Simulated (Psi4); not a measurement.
# C2HF2Ge (SMILES C#[C][Ge]([F])[F]) at UB3LYP/6-31G(d) (spherical functions)

What is the vertical doublet–quartet gap of C2HF2Ge at UB3LYP/6-31G* (spherical functions)? 

The calculation is run with Psi4 1.11.

1 further run of the same task is left out (it didn't finish). Runs told in other sessions of the task aren't counted.

## Step 1: The molecule

C2HF2Ge has 6 atoms, charge 0, and is taken as a doublet. SMILES: `C#[C][Ge]([F])[F]`. Geometry: relaxed at PBE0-D4/def2-TZVP.

Bond lengths: C1–C2 1.206 Å, C2–Ge3 1.892 Å, Ge3–F4 1.728 Å, Ge3–F5 1.728 Å, C1–H6 1.067 Å. Angles: C1–C2–Ge3 171.1°, C2–Ge3–F4 108.5°, C2–Ge3–F5 108.5°, F4–Ge3–F5 104.7°, C2–C1–H6 178.2°.

## Step 2: Energy and gradient at UB3LYP/6-31G(d) (spherical functions)

Contents of run.py:

```python
import psi4

psi4.set_memory('2200 MB')
psi4.set_num_threads(1)
psi4.core.set_output_file('run.log', False)

geom = psi4.geometry("""
0 2
C     -0.35923694     0.97963402     3.19911736
C     -0.24831001     0.38588207     1.00212176
Ge    -0.54726469    -0.26399474    -2.50029664
F     -0.52269825    -3.49712717    -2.95761036
F      2.15976799     0.80143285    -3.98392062
H     -0.40288961     1.47341946     5.15328314
units bohr
symmetry c1
""")

options = {'basis': '6-31G*', 'reference': 'uks', 'puream': True, 'e_convergence': 1e-09, 'd_convergence': 1e-08, 'scf_type': 'pk', 'dft_radial_points': 99, 'dft_spherical_points': 590, 'maxiter': 100}
psi4.set_options(options)

energy_value, wavefunction = psi4.gradient('b3lyp', return_wfn=True)
print('gradient / Eh bohr^-1')
print(energy_value.np.round(6))
print(f'energy = {wavefunction.energy():.10f} Eh')
```

Launch:

```console
$ python run.py
```

run.log:

```text
[...]
  Running in c1 symmetry.
[...]
  Nuclear repulsion =  338.439494839305553
[...]
  Multiplicity = 2
[...]
  Nalpha       = 32
  Nbeta        = 31
[...]
    Number of basis functions: 90
[...]
   @UKS iter   1: -2351.89156119690188   -2.51152e+00   3.02366e-02 ADIIS/DIIS
[...]
   @UKS iter  17: -2353.20817305202763   -1.81899e-12   6.22663e-09 DIIS
[...]
   @S^2 Observed:                7.519261822E-01
[...]
    Orbital Energies [Eh]
    ---------------------
    Alpha Occupied:
       1A   -398.796497     2A    -49.868776     3A    -44.393591
       4A    -44.392422     5A    -44.392083     6A    -24.683076
       7A    -24.683048     8A    -10.221782     9A    -10.207087
      10A     -6.304283    11A     -4.476096    12A     -4.474745
      13A     -4.472860    14A     -1.295304    15A     -1.286558
      16A     -1.278140    17A     -1.276508    18A     -1.276102
      19A     -1.163024    20A     -1.139178    21A     -0.775959
      22A     -0.608364    23A     -0.553461    24A     -0.470197
      25A     -0.466215    26A     -0.433229    27A     -0.406862
      28A     -0.403352    29A     -0.396423    30A     -0.322857
      31A     -0.316204    32A     -0.259376
[...]
  @UKS Final Energy: -2353.20817305202763
   => Energetics <=
    Nuclear Repulsion Energy =            338.4394948393055529
    One-Electron Energy =               -3949.3653750517105436
    Two-Electron Energy =                1347.3270033278015489
    DFT Exchange-Correlation Energy =     -89.6092961674241195
    Empirical Dispersion Energy =           0.0000000000000000
    VV10 Nonlocal Energy =                  0.0000000000000000
    Total Energy =                      -2353.2081730520276324
  UHF NO Occupations:
  HONO-2 :   30  A 1.9998633
  HONO-1 :   31  A 1.9994639
[...]
 Multipole Moments:
 ------------------------------------------------------------------------------------
     Multipole            Electronic (a.u.)      Nuclear  (a.u.)        Total (a.u.)
 ------------------------------------------------------------------------------------
 L = 1.  Multiply by 2.5417464519 to convert [e a0] to [Debye]
 Dipole X            :         -1.6134049            1.0174442           -0.5959607
 Dipole Y            :         -0.7090122            1.2773611            0.5683489
 Dipole Z            :         -7.1839501            8.0078096            0.8238595
 Magnitude           :                                                    1.1648751
[...]
  -Total Gradient:
     Atom            X                  Y                   Z
    ------   -----------------  -----------------  -----------------
       1        0.001035855674    -0.004738629016    -0.017141027147
       2       -0.001060302689     0.004044190472     0.014149283803
       3        0.008643077616    -0.005828444812    -0.001545168810
       4        0.000102286916     0.010101758382     0.001214162387
       5       -0.008364022574    -0.003531805991     0.004447864429
       6       -0.000225223301    -0.000135782976    -0.001153720679
[...]
```

The script printed:

```text
gradient / Eh bohr^-1
[[ 0.001036 -0.004739 -0.017141]
 [-0.00106   0.004044  0.014149]
 [ 0.008643 -0.005828 -0.001545]
 [ 0.000102  0.010102  0.001214]
 [-0.008364 -0.003532  0.004448]
 [-0.000225 -0.000136 -0.001154]]
energy = -2353.2081730520 Eh
```

Wall time 20 s (1 thread of Intel Xeon 6975P-C (Granite Rapids), shared host); peak memory 0.96 GiB.

## Step 3: The quartet

Contents of run.py:

```python
import psi4

psi4.set_memory('2200 MB')
psi4.set_num_threads(1)
psi4.core.set_output_file('c2hf2ge.out', False)

geom = psi4.geometry("""
0 4
C     -0.190100     0.518400     1.692900
C     -0.131400     0.204200     0.530300
Ge    -0.289600    -0.139700    -1.323100
F     -0.276600    -1.850600    -1.565100
F      1.142900     0.424100    -2.108200
H     -0.213200     0.779700     2.727000
units angstrom
symmetry c1
""")

psi4.set_options({
    'basis': '6-31G*',
    'reference': 'uks',
    'puream': True,
    'e_convergence': 1e-09,
    'd_convergence': 1e-08,
    'scf_type': 'pk',
    'dft_radial_points': 99,
    'dft_spherical_points': 590,
    'maxiter': 100,
})

e, wfn = psi4.gradient("B3LYP", molecule=geom, return_wfn=True)
psi4.oeprop(wfn, "WIBERG_LOWDIN_INDICES", "LOWDIN_CHARGES", "MULLIKEN_CHARGES", title="B3LYP")
print('gradient / Eh bohr^-1')
print(e.np.round(6))
print(f'energy = {wfn.energy():.10f} Eh')
```

Launch:

```console
$ python run.py
```

c2hf2ge.out (excerpt; [...] marks lines left out):

```text
[...]
  Running in c1 symmetry.
[...]
  Nuclear repulsion =  338.439495053189944
[...]
  Multiplicity = 4
[...]
  Nalpha       = 33
  Nbeta        = 30
[...]
    Number of basis functions: 90
[...]
   @UKS iter   1: -2351.64026761510286   -2.26022e+00   3.04605e-02 ADIIS/DIIS
[...]
   @UKS iter  20: -2353.01753022868979   -5.59339e-11   5.64089e-09 DIIS
[...]
   @S^2 Observed:                3.756743631E+00
[...]
  @UKS Final Energy: -2353.01753022868979
   => Energetics <=
    Nuclear Repulsion Energy =            338.4394950531899440
    One-Electron Energy =               -3949.4739233923173742
    Two-Electron Energy =                1347.6577812932916913
    DFT Exchange-Correlation Energy =     -89.6408831828542532
    Empirical Dispersion Energy =           0.0000000000000000
    VV10 Nonlocal Energy =                  0.0000000000000000
    Total Energy =                      -2353.0175302286902479
  UHF NO Occupations:
  HONO-2 :   31  A 1.0000000
  HONO-1 :   32  A 1.0000000
[...]
 Multipole Moments:
[...]
  -Total Gradient:
     Atom            X                  Y                   Z
    ------   -----------------  -----------------  -----------------
       1        0.008079603849    -0.058590063529    -0.224278985080
       2       -0.005393573375     0.056493214137     0.222521463174
       3        0.015189648977    -0.013515007247    -0.016652153765
       4       -0.003674856874     0.016378238419     0.006435206296
       5       -0.014449458603    -0.000952556196     0.010549056585
       6        0.000380158500     0.000097624827     0.001397101885
[...]
  Mulliken Charges: (a.u.)
   Center  Symbol    Alpha    Beta     Spin     Total
       1     C     3.56695  2.47790  1.08904 -0.04485
       2     C     3.45394  2.51140  0.94254  0.03466
       3    GE    16.14697 15.32549  0.82147  0.52754
       4     F     4.73657  4.63486  0.10171 -0.37143
       5     F     4.73659  4.63485  0.10173 -0.37144
       6     H     0.35899  0.41549 -0.05650  0.22552
   Total alpha = 33.00000, Total beta = 30.00000, Total charge = -0.00000
  Lowdin Charges: (a.u.)
   Center  Symbol    Alpha    Beta     Spin     Total
[...]
```

Standard output:

```text
gradient / Eh bohr^-1
[[ 8.08000e-03 -5.85900e-02 -2.24279e-01]
 [-5.39400e-03  5.64930e-02  2.22521e-01]
 [ 1.51900e-02 -1.35150e-02 -1.66520e-02]
 [-3.67500e-03  1.63780e-02  6.43500e-03]
 [-1.44490e-02 -9.53000e-04  1.05490e-02]
 [ 3.80000e-04  9.80000e-05  1.39700e-03]]
energy = -2353.0175302287 Eh
```

It took 22 s on 1 thread of Intel Xeon 6975P-C (Granite Rapids), shared host; peak memory 0.96 GiB.

## Step 4: Summary of results

At UB3LYP/6-31G* (spherical functions):

| quantity | value |
| --- | --- |
| doublet: total energy | -2353.20817 Eh |
| doublet: dipole moment | 2.96 D |
| doublet: HOMO energy (highest over α and β) | -7.06 eV |
| doublet: LUMO energy (lowest over α and β) | -4.25 eV |
| doublet: ⟨S²⟩ | 0.752 |
| doublet: largest force on an atom | 0.916 eV/Å |
| quartet: total energy | -2353.01753 Eh |
| quartet: dipole moment | 3.65 D |
| quartet: HOMO energy (highest over α and β) | -3.56 eV |
| quartet: ⟨S²⟩ | 3.757 |
| quartet: largest force on an atom | 11.927 eV/Å |
| vertical energy of the quartet above the doublet | 5.188 eV |

In words: At this shape the quartet lies 5.19 eV (120 kcal/mol) above the doublet. The largest force (doublet) is 0.92 eV/Å: the shape isn't a stationary point for this species at this level. Mulliken charges (quartet) run from -0.37 on F5 to +0.53 on Ge3.
